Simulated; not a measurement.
# Ga3Sb: the cost of one run

Computed with an electronic-structure code (DFT PBE, scalar-relativistic, plane waves, PAW, unless a step's input says otherwise).

1 further run of the same task is left out (set aside as unsound or not needed). Runs told in other sessions of the task aren't counted.

### Step 1. The system as given

The structure is tetragonal, space group I4/mmm (No. 139). Conventional cell: a = 4.571 Å, b = 4.571 Å, c = 8.441 Å, α = 90.00°, β = 90.00°, γ = 90.00°. Ga (site symmetry -4m2) has 8 Ga at 3.11 to 3.23 Å and 4 Sb at 3.11 Å in its first shell of neighbours. Around Ga (site symmetry 4/mmm) lie 8 Ga at 3.11 Å and 4 Sb at 3.23 Å. Sb (site symmetry 4/mmm) has 12 Ga at 3.11 to 3.23 Å in its first shell of neighbours.

As a file:

```cif
data_structure
_symmetry_space_group_name_H-M 'P 1'
_symmetry_Int_Tables_number 1
_cell_length_a 5.3160
_cell_length_b 5.3160
_cell_length_c 5.3160
_cell_angle_alpha 129.070
_cell_angle_beta 129.070
_cell_angle_gamma 74.898
_cell_volume 88.19
loop_
_atom_site_label
_atom_site_type_symbol
_atom_site_fract_x
_atom_site_fract_y
_atom_site_fract_z
_atom_site_occupancy
Ga1 Ga 0.75000 0.25000 0.50000 1
Ga2 Ga 0.25000 0.75000 0.50000 1
Ga3 Ga 0.50000 0.50000 0.00000 1
Sb1 Sb 0.00000 0.00000 0.00000 1
```

It goes back to an entry of the Materials Project, which need not be the stable form.

This cell was relaxed beforehand with the same method: volume 22.05 Å³/atom, gap on the mesh none (metal).

### Step 2. The reference cell

The reference gives a free energy of -17833.2742 eV, pressure 0.01 GPa, largest force 0.000 eV/Å and gap on the mesh none (metal). It was computed beforehand with the settings of the runs below.

### Step 3. Next: a sublattice displacement scan

Every Sb atom is moved by x along the Cartesian unit vector (0.000, 1.000, 0.000); the cell and all other atoms stay fixed. Forces below are components along that vector, summed over the moved atoms.

### Step 4. At x = -0.500 Å

The input, input.yaml:

```yaml
crystal:
  lattice:
    - [-2.285665825, 2.285665825, 4.2203249441]
    - [2.285665825, -2.285665825, 4.2203249441]
    - [2.285665825, 2.285665825, -4.2203249441]
  atoms:
    - { symbol: Ga, position: [0.75, 0.25, 0.5] }
    - { symbol: Ga, position: [0.25, 0.75, 0.5] }
    - { symbol: Ga, position: [0.5, 0.5, 0.0] }
    - { symbol: Sb, position: [-0.109377319, 0.0, -0.109377319] }
basis:
  ecutwfc: 420
kpoints:
  mp_grid: { grid: [14, 14, 14] }
hamiltonian:
  xc: pbe
scf:
  occupations: { method: gaussian, width: 0.15 }
output:
  forces: true
  stress: true
  eigenvalues: true
```

Command:

```bash
dft run input.yaml --threads 1 --pin off --max-ram 2560MiB --backend cpu --events-out ev --progress --plain --runs-dir out
```

Q: Estimate wall time and peak memory on 1 thread of AMD EPYC 9R45 (Zen 5), shared host.

About 34 s, with a peak of 1.1 GiB.
